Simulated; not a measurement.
## ClH3OSSi, SMILES O[SiH](S)Cl: a rigid scan of one bond angle

Run with the Python package of the program (0.2.0).

`bend_clh3ossi.py`
```python
# -*- coding: utf-8 -*-
"""Energy of ClH3OSSi against one bond angle."""

import dft as az
from ase import Atoms

BASIS_SET = "def2-SVP"
XC = "PBE0"
VDW = "d4"
FORCE_TOL = 0.02


def main():
    atoms = Atoms(["O", "Si", "S", "Cl", "H", "H", "H"], positions=[
        (0.0747, 1.5819, -0.4876),
        (0.0769, 0.2148, 0.3596),
        (0.6754, -1.319, -0.98),
        (-1.7655, -0.1354, 0.9373),
        (-0.5181, 1.5824, -1.3168),
        (0.9604, 0.3364, 1.5435),
        (0.5576, -2.3291, -0.1016),
    ])

    # relax first, so that the scan starts from a minimum
    first = (
        az.Crystal.molecule_from_ase(atoms).calculation()
        .basis(gaussian=BASIS_SET)
        .functional(XC, dispersion=VDW)
        .relax(force_tolerance=FORCE_TOL, max_steps=80)
    )
    atoms.positions = first.run(threads=1).report["positions_ang"]

    rows = []
    for angle in [85, 95, 105, 115, 125, 140, 160]:
        bent = atoms.copy()
        bent.set_angle(1, 2, 6, angle, indices=[6])
        calculation = (
            az.Crystal.molecule_from_ase(bent).calculation()
            .basis(gaussian=BASIS_SET)
            .functional(XC, dispersion=VDW)
        )
        rows.append((angle, calculation.run(threads=1).report["free_energy_ev"]))
    floor = min(e for _, e in rows)
    for angle, e in rows:
        print(f"angle Si1-S2-H6 = {angle:3d} deg   {1000 * (e - floor):9.1f} meV")


if __name__ == "__main__":
    main()
```

Running `python bend_clh3ossi.py` prints:
```text
angle Si1-S2-H6 =  85 deg        40.8 meV
angle Si1-S2-H6 =  95 deg         0.0 meV
angle Si1-S2-H6 = 105 deg        59.1 meV
angle Si1-S2-H6 = 115 deg       210.1 meV
angle Si1-S2-H6 = 125 deg       440.3 meV
angle Si1-S2-H6 = 140 deg       889.2 meV
angle Si1-S2-H6 = 160 deg      1508.5 meV
```

The scan is rigid, and the energies are electronic, in a modest basis. The zero is the lowest point of the grid, which needn't be the minimum. The whole script took 46 s on 1 thread of Arm Neoverse V2, on a shared host, peak memory 0.24 GiB.
